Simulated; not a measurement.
# Si216Ni defect cell: relaxing the atoms


Method: DFT PBE, scalar-relativistic, plane waves, PAW.

### 1 Starting point

Symmetry: P-43m, No. 215, cubic system. Conventional cell: a = 16.293 Å, b = 16.293 Å, c = 16.293 Å, α = 90.00°, β = 90.00°, γ = 90.00°. Ni (site symmetry -43m) is surrounded by 10 Si at 2.35 to 2.72 Å. Si (site symmetry 3m) has 4 Si at 2.35 Å and 1 Ni at 2.35 Å as nearest neighbours. Si (site symmetry 2mm) has 4 Si at 2.35 Å and 1 Ni at 2.72 Å as nearest neighbours. Around Si (site symmetry m) lie 4 Si at 2.35 Å. Si (site symmetry 3m) is surrounded by 4 Si at 2.35 Å. Si (site symmetry 1) is surrounded by 4 Si at 2.35 Å. Only part of the 23 independent sites is listed.

Structure file:

```
Ni Si
1.0
    16.29300    0.00000    0.00000
     0.00000   16.29300    0.00000
     0.00000    0.00000   16.29300
Ni Si
1 216
Direct
  0.16667 0.16667 0.16667
  0.08333 0.08333 0.08333
  0.08333 0.25000 0.25000
  0.25000 0.08333 0.25000
  0.25000 0.25000 0.08333
  0.33333 0.16667 0.16667
  0.16667 0.33333 0.16667
  0.16667 0.16667 0.33333
  0.00000 0.16667 0.16667
  0.16667 0.00000 0.16667
  0.16667 0.16667 0.00000
  0.08333 0.08333 0.41667
  0.08333 0.41667 0.08333
  0.41667 0.08333 0.08333
  0.08333 0.25000 0.91667
  0.08333 0.91667 0.25000
  0.41667 0.25000 0.25000
  0.25000 0.08333 0.91667
  0.25000 0.41667 0.25000
  0.91667 0.08333 0.25000
  0.25000 0.25000 0.41667
  0.25000 0.91667 0.08333
  0.91667 0.25000 0.08333
  0.00000 0.00000 0.00000
  0.00000 0.00000 0.33333
  0.00000 0.33333 0.00000
  0.00000 0.33333 0.33333
  0.33333 0.00000 0.00000
  0.33333 0.00000 0.33333
  0.33333 0.33333 0.00000
  0.33333 0.33333 0.33333
  0.08333 0.41667 0.41667
  0.41667 0.08333 0.41667
  0.41667 0.41667 0.08333
  0.08333 0.91667 0.91667
  0.41667 0.25000 0.91667
  0.41667 0.91667 0.25000
  0.25000 0.41667 0.91667
  0.91667 0.08333 0.91667
  0.91667 0.41667 0.25000
  0.25000 0.91667 0.41667
  0.91667 0.25000 0.41667
  0.91667 0.91667 0.08333
  0.00000 0.16667 0.50000
  0.00000 0.16667 0.83333
  0.00000 0.50000 0.16667
  0.00000 0.83333 0.16667
  0.33333 0.16667 0.50000
  0.33333 0.16667 0.83333
  0.33333 0.50000 0.16667
  0.33333 0.83333 0.16667
  0.16667 0.00000 0.50000
  0.16667 0.00000 0.83333
  0.16667 0.33333 0.50000
  0.16667 0.33333 0.83333
  0.50000 0.00000 0.16667
  0.50000 0.33333 0.16667
  0.83333 0.00000 0.16667
  0.83333 0.33333 0.16667
  0.16667 0.50000 0.00000
  0.16667 0.50000 0.33333
  0.16667 0.83333 0.00000
  0.16667 0.83333 0.33333
  0.50000 0.16667 0.00000
  0.50000 0.16667 0.33333
  0.83333 0.16667 0.00000
  0.83333 0.16667 0.33333
  0.08333 0.08333 0.75000
  0.08333 0.75000 0.08333
  0.41667 0.41667 0.41667
  0.75000 0.08333 0.08333
  0.08333 0.25000 0.58333
  0.08333 0.58333 0.25000
  0.41667 0.91667 0.91667
  0.75000 0.25000 0.25000
  0.25000 0.08333 0.58333
  0.25000 0.75000 0.25000
  0.58333 0.08333 0.25000
  0.91667 0.41667 0.91667
  0.25000 0.25000 0.75000
  0.25000 0.58333 0.08333
  0.58333 0.25000 0.08333
  0.91667 0.91667 0.41667
  0.08333 0.41667 0.75000
  0.08333 0.75000 0.41667
  0.41667 0.08333 0.75000
  0.41667 0.75000 0.08333
  0.75000 0.08333 0.41667
  0.75000 0.41667 0.08333
  0.08333 0.58333 0.91667
  0.08333 0.91667 0.58333
  0.41667 0.25000 0.58333
  0.41667 0.58333 0.25000
  0.75000 0.25000 0.91667
  0.75000 0.91667 0.25000
  0.25000 0.41667 0.58333
  0.25000 0.75000 0.91667
  0.58333 0.08333 0.91667
  0.58333 0.41667 0.25000
  0.91667 0.08333 0.58333
  0.91667 0.75000 0.25000
  0.25000 0.58333 0.41667
  0.25000 0.91667 0.75000
  0.58333 0.25000 0.41667
  0.58333 0.91667 0.08333
  0.91667 0.25000 0.75000
  0.91667 0.58333 0.08333
  0.00000 0.50000 0.50000
  0.00000 0.50000 0.83333
  0.00000 0.83333 0.50000
  0.00000 0.83333 0.83333
  0.33333 0.50000 0.50000
  0.33333 0.50000 0.83333
  0.33333 0.83333 0.50000
  0.33333 0.83333 0.83333
  0.66667 0.16667 0.16667
  0.16667 0.66667 0.16667
  0.50000 0.00000 0.50000
  0.50000 0.00000 0.83333
  0.50000 0.33333 0.50000
  0.50000 0.33333 0.83333
  0.83333 0.00000 0.50000
  0.83333 0.00000 0.83333
  0.83333 0.33333 0.50000
  0.83333 0.33333 0.83333
  0.16667 0.16667 0.66667
  0.50000 0.50000 0.00000
  0.50000 0.50000 0.33333
  0.50000 0.83333 0.00000
  0.50000 0.83333 0.33333
  0.83333 0.50000 0.00000
  0.83333 0.50000 0.33333
  0.83333 0.83333 0.00000
  0.83333 0.83333 0.33333
  0.41667 0.41667 0.75000
  0.41667 0.75000 0.41667
  0.75000 0.41667 0.41667
  0.41667 0.58333 0.91667
  0.41667 0.91667 0.58333
  0.75000 0.91667 0.91667
  0.58333 0.41667 0.91667
  0.91667 0.41667 0.58333
  0.91667 0.75000 0.91667
  0.58333 0.91667 0.41667
  0.91667 0.58333 0.41667
  0.91667 0.91667 0.75000
  0.00000 0.00000 0.66667
  0.00000 0.33333 0.66667
  0.00000 0.66667 0.00000
  0.00000 0.66667 0.33333
  0.33333 0.00000 0.66667
  0.33333 0.33333 0.66667
  0.33333 0.66667 0.00000
  0.33333 0.66667 0.33333
  0.66667 0.00000 0.00000
  0.66667 0.00000 0.33333
  0.66667 0.33333 0.00000
  0.66667 0.33333 0.33333
  0.08333 0.75000 0.75000
  0.75000 0.08333 0.75000
  0.75000 0.75000 0.08333
  0.08333 0.58333 0.58333
  0.75000 0.25000 0.58333
  0.75000 0.58333 0.25000
  0.25000 0.75000 0.58333
  0.58333 0.08333 0.58333
  0.58333 0.75000 0.25000
  0.25000 0.58333 0.75000
  0.58333 0.25000 0.75000
  0.58333 0.58333 0.08333
  0.66667 0.16667 0.50000
  0.66667 0.16667 0.83333
  0.66667 0.50000 0.16667
  0.66667 0.83333 0.16667
  0.16667 0.66667 0.50000
  0.16667 0.66667 0.83333
  0.50000 0.66667 0.16667
  0.83333 0.66667 0.16667
  0.16667 0.50000 0.66667
  0.16667 0.83333 0.66667
  0.50000 0.16667 0.66667
  0.83333 0.16667 0.66667
  0.41667 0.75000 0.75000
  0.75000 0.41667 0.75000
  0.75000 0.75000 0.41667
  0.41667 0.58333 0.58333
  0.75000 0.58333 0.91667
  0.75000 0.91667 0.58333
  0.58333 0.41667 0.58333
  0.58333 0.75000 0.91667
  0.91667 0.75000 0.58333
  0.58333 0.58333 0.41667
  0.58333 0.91667 0.75000
  0.91667 0.58333 0.75000
  0.66667 0.50000 0.50000
  0.66667 0.50000 0.83333
  0.66667 0.83333 0.50000
  0.66667 0.83333 0.83333
  0.50000 0.66667 0.50000
  0.50000 0.66667 0.83333
  0.83333 0.66667 0.50000
  0.83333 0.66667 0.83333
  0.50000 0.50000 0.66667
  0.50000 0.83333 0.66667
  0.83333 0.50000 0.66667
  0.83333 0.83333 0.66667
  0.75000 0.75000 0.75000
  0.75000 0.58333 0.58333
  0.58333 0.75000 0.58333
  0.58333 0.58333 0.75000
  0.00000 0.66667 0.66667
  0.33333 0.66667 0.66667
  0.66667 0.00000 0.66667
  0.66667 0.33333 0.66667
  0.66667 0.66667 0.00000
  0.66667 0.66667 0.33333
  0.66667 0.66667 0.66667
```

### 2 Relaxing the atoms: Si216Ni defect cell, no spin

input.yaml

```yaml
crystal:
  lattice:
    - [16.293, 0.0, 0.0]
    - [0.0, 16.293, 0.0]
    - [0.0, 0.0, 16.293]
  atoms:
    - { symbol: Ni, position: [0.16666667, 0.16666667, 0.16666667] }
    - { symbol: Si, position: [0.08333333, 0.08333333, 0.08333333] }
    - { symbol: Si, position: [0.08333333, 0.25, 0.25] }
    - { symbol: Si, position: [0.25, 0.08333333, 0.25] }
    - { symbol: Si, position: [0.25, 0.25, 0.08333333] }
    - { symbol: Si, position: [0.33333333, 0.16666667, 0.16666667] }
    - { symbol: Si, position: [0.16666667, 0.33333333, 0.16666667] }
    - { symbol: Si, position: [0.16666667, 0.16666667, 0.33333333] }
    - { symbol: Si, position: [0.0, 0.16666667, 0.16666667] }
    - { symbol: Si, position: [0.16666667, 0.0, 0.16666667] }
    - { symbol: Si, position: [0.16666667, 0.16666667, 0.0] }
    - { symbol: Si, position: [0.08333333, 0.08333333, 0.41666667] }
    - { symbol: Si, position: [0.08333333, 0.41666667, 0.08333333] }
    - { symbol: Si, position: [0.41666667, 0.08333333, 0.08333333] }
    - { symbol: Si, position: [0.08333333, 0.25, 0.91666667] }
    - { symbol: Si, position: [0.08333333, 0.91666667, 0.25] }
    - { symbol: Si, position: [0.41666667, 0.25, 0.25] }
    - { symbol: Si, position: [0.25, 0.08333333, 0.91666667] }
    - { symbol: Si, position: [0.25, 0.41666667, 0.25] }
    - { symbol: Si, position: [0.91666667, 0.08333333, 0.25] }
    - { symbol: Si, position: [0.25, 0.25, 0.41666667] }
    - { symbol: Si, position: [0.25, 0.91666667, 0.08333333] }
    - { symbol: Si, position: [0.91666667, 0.25, 0.08333333] }
    - { symbol: Si, position: [0.0, 0.0, 0.0] }
    - { symbol: Si, position: [0.0, 0.0, 0.33333333] }
    - { symbol: Si, position: [0.0, 0.33333333, 0.0] }
    - { symbol: Si, position: [0.0, 0.33333333, 0.33333333] }
    - { symbol: Si, position: [0.33333333, 0.0, 0.0] }
    - { symbol: Si, position: [0.33333333, 0.0, 0.33333333] }
    - { symbol: Si, position: [0.33333333, 0.33333333, 0.0] }
    - { symbol: Si, position: [0.33333333, 0.33333333, 0.33333333] }
    - { symbol: Si, position: [0.08333333, 0.41666667, 0.41666667] }
    - { symbol: Si, position: [0.41666667, 0.08333333, 0.41666667] }
    - { symbol: Si, position: [0.41666667, 0.41666667, 0.08333333] }
    - { symbol: Si, position: [0.08333333, 0.91666667, 0.91666667] }
    - { symbol: Si, position: [0.41666667, 0.25, 0.91666667] }
    - { symbol: Si, position: [0.41666667, 0.91666667, 0.25] }
    - { symbol: Si, position: [0.25, 0.41666667, 0.91666667] }
    - { symbol: Si, position: [0.91666667, 0.08333333, 0.91666667] }
    - { symbol: Si, position: [0.91666667, 0.41666667, 0.25] }
    - { symbol: Si, position: [0.25, 0.91666667, 0.41666667] }
    - { symbol: Si, position: [0.91666667, 0.25, 0.41666667] }
    - { symbol: Si, position: [0.91666667, 0.91666667, 0.08333333] }
    - { symbol: Si, position: [0.0, 0.16666667, 0.5] }
    - { symbol: Si, position: [0.0, 0.16666667, 0.83333333] }
    - { symbol: Si, position: [0.0, 0.5, 0.16666667] }
    - { symbol: Si, position: [0.0, 0.83333333, 0.16666667] }
    - { symbol: Si, position: [0.33333333, 0.16666667, 0.5] }
    - { symbol: Si, position: [0.33333333, 0.16666667, 0.83333333] }
    - { symbol: Si, position: [0.33333333, 0.5, 0.16666667] }
    - { symbol: Si, position: [0.33333333, 0.83333333, 0.16666667] }
    - { symbol: Si, position: [0.16666667, 0.0, 0.5] }
    - { symbol: Si, position: [0.16666667, 0.0, 0.83333333] }
    - { symbol: Si, position: [0.16666667, 0.33333333, 0.5] }
    - { symbol: Si, position: [0.16666667, 0.33333333, 0.83333333] }
    - { symbol: Si, position: [0.5, 0.0, 0.16666667] }
    - { symbol: Si, position: [0.5, 0.33333333, 0.16666667] }
    - { symbol: Si, position: [0.83333333, 0.0, 0.16666667] }
    - { symbol: Si, position: [0.83333333, 0.33333333, 0.16666667] }
    - { symbol: Si, position: [0.16666667, 0.5, 0.0] }
    - { symbol: Si, position: [0.16666667, 0.5, 0.33333333] }
    - { symbol: Si, position: [0.16666667, 0.83333333, 0.0] }
    - { symbol: Si, position: [0.16666667, 0.83333333, 0.33333333] }
    - { symbol: Si, position: [0.5, 0.16666667, 0.0] }
    - { symbol: Si, position: [0.5, 0.16666667, 0.33333333] }
    - { symbol: Si, position: [0.83333333, 0.16666667, 0.0] }
    - { symbol: Si, position: [0.83333333, 0.16666667, 0.33333333] }
    - { symbol: Si, position: [0.08333333, 0.08333333, 0.75] }
    - { symbol: Si, position: [0.08333333, 0.75, 0.08333333] }
    - { symbol: Si, position: [0.41666667, 0.41666667, 0.41666667] }
    - { symbol: Si, position: [0.75, 0.08333333, 0.08333333] }
    - { symbol: Si, position: [0.08333333, 0.25, 0.58333333] }
    - { symbol: Si, position: [0.08333333, 0.58333333, 0.25] }
    - { symbol: Si, position: [0.41666667, 0.91666667, 0.91666667] }
    - { symbol: Si, position: [0.75, 0.25, 0.25] }
    - { symbol: Si, position: [0.25, 0.08333333, 0.58333333] }
    - { symbol: Si, position: [0.25, 0.75, 0.25] }
    - { symbol: Si, position: [0.58333333, 0.08333333, 0.25] }
    - { symbol: Si, position: [0.91666667, 0.41666667, 0.91666667] }
    - { symbol: Si, position: [0.25, 0.25, 0.75] }
    - { symbol: Si, position: [0.25, 0.58333333, 0.08333333] }
    - { symbol: Si, position: [0.58333333, 0.25, 0.08333333] }
    - { symbol: Si, position: [0.91666667, 0.91666667, 0.41666667] }
    - { symbol: Si, position: [0.08333333, 0.41666667, 0.75] }
    - { symbol: Si, position: [0.08333333, 0.75, 0.41666667] }
    - { symbol: Si, position: [0.41666667, 0.08333333, 0.75] }
    - { symbol: Si, position: [0.41666667, 0.75, 0.08333333] }
    - { symbol: Si, position: [0.75, 0.08333333, 0.41666667] }
    - { symbol: Si, position: [0.75, 0.41666667, 0.08333333] }
    - { symbol: Si, position: [0.08333333, 0.58333333, 0.91666667] }
    - { symbol: Si, position: [0.08333333, 0.91666667, 0.58333333] }
    - { symbol: Si, position: [0.41666667, 0.25, 0.58333333] }
    - { symbol: Si, position: [0.41666667, 0.58333333, 0.25] }
    - { symbol: Si, position: [0.75, 0.25, 0.91666667] }
    - { symbol: Si, position: [0.75, 0.91666667, 0.25] }
    - { symbol: Si, position: [0.25, 0.41666667, 0.58333333] }
    - { symbol: Si, position: [0.25, 0.75, 0.91666667] }
    - { symbol: Si, position: [0.58333333, 0.08333333, 0.91666667] }
    - { symbol: Si, position: [0.58333333, 0.41666667, 0.25] }
    - { symbol: Si, position: [0.91666667, 0.08333333, 0.58333333] }
    - { symbol: Si, position: [0.91666667, 0.75, 0.25] }
    - { symbol: Si, position: [0.25, 0.58333333, 0.41666667] }
    - { symbol: Si, position: [0.25, 0.91666667, 0.75] }
    - { symbol: Si, position: [0.58333333, 0.25, 0.41666667] }
    - { symbol: Si, position: [0.58333333, 0.91666667, 0.08333333] }
    - { symbol: Si, position: [0.91666667, 0.25, 0.75] }
    - { symbol: Si, position: [0.91666667, 0.58333333, 0.08333333] }
    - { symbol: Si, position: [0.0, 0.5, 0.5] }
    - { symbol: Si, position: [0.0, 0.5, 0.83333333] }
    - { symbol: Si, position: [0.0, 0.83333333, 0.5] }
    - { symbol: Si, position: [0.0, 0.83333333, 0.83333333] }
    - { symbol: Si, position: [0.33333333, 0.5, 0.5] }
    - { symbol: Si, position: [0.33333333, 0.5, 0.83333333] }
    - { symbol: Si, position: [0.33333333, 0.83333333, 0.5] }
    - { symbol: Si, position: [0.33333333, 0.83333333, 0.83333333] }
    - { symbol: Si, position: [0.66666667, 0.16666667, 0.16666667] }
    - { symbol: Si, position: [0.16666667, 0.66666667, 0.16666667] }
    - { symbol: Si, position: [0.5, 0.0, 0.5] }
    - { symbol: Si, position: [0.5, 0.0, 0.83333333] }
    - { symbol: Si, position: [0.5, 0.33333333, 0.5] }
    - { symbol: Si, position: [0.5, 0.33333333, 0.83333333] }
    - { symbol: Si, position: [0.83333333, 0.0, 0.5] }
    - { symbol: Si, position: [0.83333333, 0.0, 0.83333333] }
    - { symbol: Si, position: [0.83333333, 0.33333333, 0.5] }
    - { symbol: Si, position: [0.83333333, 0.33333333, 0.83333333] }
    - { symbol: Si, position: [0.16666667, 0.16666667, 0.66666667] }
    - { symbol: Si, position: [0.5, 0.5, 0.0] }
    - { symbol: Si, position: [0.5, 0.5, 0.33333333] }
    - { symbol: Si, position: [0.5, 0.83333333, 0.0] }
    - { symbol: Si, position: [0.5, 0.83333333, 0.33333333] }
    - { symbol: Si, position: [0.83333333, 0.5, 0.0] }
    - { symbol: Si, position: [0.83333333, 0.5, 0.33333333] }
    - { symbol: Si, position: [0.83333333, 0.83333333, 0.0] }
    - { symbol: Si, position: [0.83333333, 0.83333333, 0.33333333] }
    - { symbol: Si, position: [0.41666667, 0.41666667, 0.75] }
    - { symbol: Si, position: [0.41666667, 0.75, 0.41666667] }
    - { symbol: Si, position: [0.75, 0.41666667, 0.41666667] }
    - { symbol: Si, position: [0.41666667, 0.58333333, 0.91666667] }
    - { symbol: Si, position: [0.41666667, 0.91666667, 0.58333333] }
    - { symbol: Si, position: [0.75, 0.91666667, 0.91666667] }
    - { symbol: Si, position: [0.58333333, 0.41666667, 0.91666667] }
    - { symbol: Si, position: [0.91666667, 0.41666667, 0.58333333] }
    - { symbol: Si, position: [0.91666667, 0.75, 0.91666667] }
    - { symbol: Si, position: [0.58333333, 0.91666667, 0.41666667] }
    - { symbol: Si, position: [0.91666667, 0.58333333, 0.41666667] }
    - { symbol: Si, position: [0.91666667, 0.91666667, 0.75] }
    - { symbol: Si, position: [0.0, 0.0, 0.66666667] }
    - { symbol: Si, position: [0.0, 0.33333333, 0.66666667] }
    - { symbol: Si, position: [0.0, 0.66666667, 0.0] }
    - { symbol: Si, position: [0.0, 0.66666667, 0.33333333] }
    - { symbol: Si, position: [0.33333333, 0.0, 0.66666667] }
    - { symbol: Si, position: [0.33333333, 0.33333333, 0.66666667] }
    - { symbol: Si, position: [0.33333333, 0.66666667, 0.0] }
    - { symbol: Si, position: [0.33333333, 0.66666667, 0.33333333] }
    - { symbol: Si, position: [0.66666667, 0.0, 0.0] }
    - { symbol: Si, position: [0.66666667, 0.0, 0.33333333] }
    - { symbol: Si, position: [0.66666667, 0.33333333, 0.0] }
    - { symbol: Si, position: [0.66666667, 0.33333333, 0.33333333] }
    - { symbol: Si, position: [0.08333333, 0.75, 0.75] }
    - { symbol: Si, position: [0.75, 0.08333333, 0.75] }
    - { symbol: Si, position: [0.75, 0.75, 0.08333333] }
    - { symbol: Si, position: [0.08333333, 0.58333333, 0.58333333] }
    - { symbol: Si, position: [0.75, 0.25, 0.58333333] }
    - { symbol: Si, position: [0.75, 0.58333333, 0.25] }
    - { symbol: Si, position: [0.25, 0.75, 0.58333333] }
    - { symbol: Si, position: [0.58333333, 0.08333333, 0.58333333] }
    - { symbol: Si, position: [0.58333333, 0.75, 0.25] }
    - { symbol: Si, position: [0.25, 0.58333333, 0.75] }
    - { symbol: Si, position: [0.58333333, 0.25, 0.75] }
    - { symbol: Si, position: [0.58333333, 0.58333333, 0.08333333] }
    - { symbol: Si, position: [0.66666667, 0.16666667, 0.5] }
    - { symbol: Si, position: [0.66666667, 0.16666667, 0.83333333] }
    - { symbol: Si, position: [0.66666667, 0.5, 0.16666667] }
    - { symbol: Si, position: [0.66666667, 0.83333333, 0.16666667] }
    - { symbol: Si, position: [0.16666667, 0.66666667, 0.5] }
    - { symbol: Si, position: [0.16666667, 0.66666667, 0.83333333] }
    - { symbol: Si, position: [0.5, 0.66666667, 0.16666667] }
    - { symbol: Si, position: [0.83333333, 0.66666667, 0.16666667] }
    - { symbol: Si, position: [0.16666667, 0.5, 0.66666667] }
    - { symbol: Si, position: [0.16666667, 0.83333333, 0.66666667] }
    - { symbol: Si, position: [0.5, 0.16666667, 0.66666667] }
    - { symbol: Si, position: [0.83333333, 0.16666667, 0.66666667] }
    - { symbol: Si, position: [0.41666667, 0.75, 0.75] }
    - { symbol: Si, position: [0.75, 0.41666667, 0.75] }
    - { symbol: Si, position: [0.75, 0.75, 0.41666667] }
    - { symbol: Si, position: [0.41666667, 0.58333333, 0.58333333] }
    - { symbol: Si, position: [0.75, 0.58333333, 0.91666667] }
    - { symbol: Si, position: [0.75, 0.91666667, 0.58333333] }
    - { symbol: Si, position: [0.58333333, 0.41666667, 0.58333333] }
    - { symbol: Si, position: [0.58333333, 0.75, 0.91666667] }
    - { symbol: Si, position: [0.91666667, 0.75, 0.58333333] }
    - { symbol: Si, position: [0.58333333, 0.58333333, 0.41666667] }
    - { symbol: Si, position: [0.58333333, 0.91666667, 0.75] }
    - { symbol: Si, position: [0.91666667, 0.58333333, 0.75] }
    - { symbol: Si, position: [0.66666667, 0.5, 0.5] }
    - { symbol: Si, position: [0.66666667, 0.5, 0.83333333] }
    - { symbol: Si, position: [0.66666667, 0.83333333, 0.5] }
    - { symbol: Si, position: [0.66666667, 0.83333333, 0.83333333] }
    - { symbol: Si, position: [0.5, 0.66666667, 0.5] }
    - { symbol: Si, position: [0.5, 0.66666667, 0.83333333] }
    - { symbol: Si, position: [0.83333333, 0.66666667, 0.5] }
    - { symbol: Si, position: [0.83333333, 0.66666667, 0.83333333] }
    - { symbol: Si, position: [0.5, 0.5, 0.66666667] }
    - { symbol: Si, position: [0.5, 0.83333333, 0.66666667] }
    - { symbol: Si, position: [0.83333333, 0.5, 0.66666667] }
    - { symbol: Si, position: [0.83333333, 0.83333333, 0.66666667] }
    - { symbol: Si, position: [0.75, 0.75, 0.75] }
    - { symbol: Si, position: [0.75, 0.58333333, 0.58333333] }
    - { symbol: Si, position: [0.58333333, 0.75, 0.58333333] }
    - { symbol: Si, position: [0.58333333, 0.58333333, 0.75] }
    - { symbol: Si, position: [0.0, 0.66666667, 0.66666667] }
    - { symbol: Si, position: [0.33333333, 0.66666667, 0.66666667] }
    - { symbol: Si, position: [0.66666667, 0.0, 0.66666667] }
    - { symbol: Si, position: [0.66666667, 0.33333333, 0.66666667] }
    - { symbol: Si, position: [0.66666667, 0.66666667, 0.0] }
    - { symbol: Si, position: [0.66666667, 0.66666667, 0.33333333] }
    - { symbol: Si, position: [0.66666667, 0.66666667, 0.66666667] }
scf:
  occupations: { method: fixed }
output:
  forces: true
  stress: false
  eigenvalues: true
kpoints:
  mp_grid: { grid: [1, 1, 1] }
hamiltonian:
  xc: pbe
relax:
  f_tol: 0.01
  max_steps: 60
```

Run with:

```console
$ dft run input.yaml --threads 8 --pin off --max-ram 18432MiB --backend cpu --events-out ev --progress --plain --runs-dir out
```

The program printed (excerpt; [...] marks lines left out):

```text
Warning: RAYON_NUM_THREADS=8 ignored (pool sized by the plan → 8); use --threads N
[...]
Pseudopotentials: kind: paw
Pseudopotential: Ni, paw, valence charge 18, recommended cutoff 420 eV (normal), Ni.paw
Pseudopotential: Si, paw, valence charge 4, recommended cutoff 420 eV (normal), Si.paw
Functional definition: PBE
[...]
Crystal: 217 atoms, lattice volume = 4325.170 Å³
Basis set: ecut = 420 eV, 84727 PW (Γ), exchange–correlation on 240×240×240 points (8 copies of the dense FFT grid, shifted against one another)
Bands: 658, of which v1, the nominal top of the filled ones, is band 441 counted from 1 (440 counted from 0)
Symmetry: 24 space group operations
Space group: P-43m (ITA 215), of the structure as read, at distance tolerance 1.6e-4 Å
k-points: 1
[...]
    - { symbol: Si, position: [0.833326781706991, 0.833326781706991, 0.6666172072334499] }
    - { symbol: Si, position: [0.7500099783584533, 0.7500099783584533, 0.7500099783584533] }
    - { symbol: Si, position: [0.7500099783584533, 0.5833233549748799, 0.5833233549748799] }
    - { symbol: Si, position: [0.5833233549748799, 0.7500099783584533, 0.5833233549748799] }
    - { symbol: Si, position: [0.5833233549748799, 0.5833233549748799, 0.7500099783584533] }
    - { symbol: Si, position: [5.826334187159449e-7, 0.6666666666666667, 0.6666666666666667] }
    - { symbol: Si, position: [0.33333275069991464, 0.6666666666666667, 0.6666666666666667] }
    - { symbol: Si, position: [0.6666666666666667, 5.826334187159548e-7, 0.6666666666666667] }
    - { symbol: Si, position: [0.6666666666666667, 0.33333275069991464, 0.6666666666666667] }
    - { symbol: Si, position: [0.6666666666666667, 0.6666666666666667, 5.826334187159682e-7] }
    - { symbol: Si, position: [0.6666666666666667, 0.6666666666666667, 0.33333275069991464] }
    - { symbol: Si, position: [0.6666666666666667, 0.6666666666666667, 0.6666666666666667] }
```

Wall time 92 s (8 threads of AMD EPYC 9R45 (Zen 5), shared host); peak memory 6.7 GiB.

The steps of the relaxation:

| step | E - E(step 1) (eV/cell) | largest force component (eV/Å) |
| --- | --- | --- |
| 1 | 0.0000 | 0.3537 |
| 2 | -0.0523 | 0.1339 |
| 3 | -0.0617 | 0.0065 |
| 4 | -0.0617 | 0.0065 |

Step 1 is the start.

[end of part 1 of 2]
